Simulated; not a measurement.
# BiO2: the cost of one run

Computed with an electronic-structure code (DFT PBE, scalar-relativistic, plane waves, PAW, unless a step's input says otherwise).

## Step 1: The system as given

It takes space group Fm-3m (No. 225, cubic). Conventional cell: a = 5.511 Å, b = 5.511 Å, c = 5.511 Å, α = 90.00°, β = 90.00°, γ = 90.00°. Bi (site symmetry m-3m) has 8 O at 2.39 Å as nearest neighbours. O (site symmetry -43m) has 4 Bi at 2.39 Å as nearest neighbours.

As a file:

```
Bi O
1.0
     0.00000    2.75570    2.75570
     2.75570    0.00000    2.75570
     2.75570    2.75570    0.00000
Bi O
1 2
Direct
  0.00000 0.00000 0.00000
  0.75000 0.75000 0.75000
  0.25000 0.25000 0.25000
```

The start is a polymorph listed in a database, not an invented cell.

## Step 2: A first look at the guess

Contents of input.yaml:

```yaml
crystal:
  lattice:
    - [0.0, 2.75569701, 2.75569701]
    - [2.75569701, 0.0, 2.75569701]
    - [2.75569701, 2.75569701, 0.0]
  atoms:
    - { symbol: Bi, position: [0.0, 0.0, 0.0] }
    - { symbol: O, position: [0.75, 0.75, 0.75] }
    - { symbol: O, position: [0.25, 0.25, 0.25] }
basis:
  ecutwfc: 420
kpoints:
  mp_grid: { grid: [6, 6, 6] }
hamiltonian:
  xc: pbe
scf:
  occupations: { method: gaussian, width: 0.1 }
  lower_state_search: "off"
output:
  forces: true
  stress: true
  eigenvalues: true
```

Command:

```bash
$ dft run input.yaml --threads 1 --pin off --max-ram 2560MiB --backend cpu --events-out ev --progress --plain --runs-dir out
```

Q: Estimate wall time and peak memory on 1 thread of Intel Xeon at 2.70GHz, shared host.

About 1.2 s, with a peak of 0.31 GiB.
